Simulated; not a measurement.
# TeMoS: the cost of one run

Method: DFT PBE+D3(BJ), scalar-relativistic, plane waves, PAW.

3 further runs of the same task are left out: 1 that didn't finish, 2 set aside as unsound or not needed.

### 1 The starting structure

The structure is trigonal, space group P3m1 (No. 156). The conventional cell has a = 3.558 Å, b = 3.558 Å, c = 32.000 Å, α = 90.00°, β = 90.00°, γ = 120.00°. Around Mo (site symmetry 3m) lie 3 S at 2.65 Å and 3 Te at 2.65 Å. S (site symmetry 3m) is surrounded by 3 Mo at 2.65 Å. Te (site symmetry 3m) has 3 Mo at 2.65 Å as nearest neighbours.

Structure file:

```
Mo S Te
1.0
     3.55815    0.00000    0.00000
    -1.77907    3.08145    0.00000
     0.00000    0.00000   32.00000
Mo S Te
1 1 1
Direct
  0.00000 0.00000 0.50000
  0.33333 0.66667 0.55219
  0.33333 0.66667 0.44781
```

### 7 Setting up the map

Atoms count from 1 in the order of the input.

The upper layer of a bilayer is slid over the lower one; relaxed at each slide: nothing; the origin of the map has Te6 above S2; the distance between the facing planes is held at 3.64 Å.

First coordinate, slide of the upper layer along the first cell vector, from Te6 above S2: 6 values from 0.000 to 0.833, periodic. Second coordinate, slide of the upper layer along the second cell vector, from Te6 above S2: 6 values from 0.000 to 0.833, periodic.

Nothing else is relaxed. Points are written as (first, second).

The two vectors of the plane (Å): (3.327, 0.000, 0.000); (-1.664, 2.881, 0.000).

(The set-up runs are not shown.)

### 8 Point (0/6, 0/6) of the map's two axes

File input.yaml:

```yaml
crystal:
  lattice:
    - [3.3271966198, 0.0, 0.0]
    - [-1.6635983099, 2.8814367961, 0.0]
    - [0.0, 0.0, 24.2792224361]
  atoms:
    - { symbol: Mo, position: [0.0, 0.0, 0.2640429661] }
    - { symbol: S, position: [0.3333333333, 0.6666666667, 0.324953208] }
    - { symbol: Te, position: [0.3333333333, 0.6666666667, 0.1853436621] }
    - { symbol: Mo, position: [0.0, 0.0, 0.5535749409] }
    - { symbol: S, position: [0.3333333333, 0.6666666667, 0.6144851828] }
    - { symbol: Te, position: [0.3333333333, 0.6666666667, 0.4748756369] }
basis:
  ecutwfc: 420
kpoints:
  mp_grid: { grid: [9, 9, 1] }
hamiltonian:
  xc: pbe
  dispersion: d3bj
scf:
  occupations: { method: gaussian, width: 0.05 }
output:
  forces: true
  eigenvalues: true
efield:
  axis: 3
  dipole_correction: true
  ramp_width: 0.04
```

The run is started by

```bash
$ dft run input.yaml --threads 1 --pin off --max-ram 3072MiB --backend cpu --events-out ev --progress --plain --runs-dir out
```

What time and memory should one allow on 1 thread of Intel Xeon Platinum 8375C at 2.90GHz (Ice Lake), shared host?

About 11 s, with a peak of 0.51 GiB.
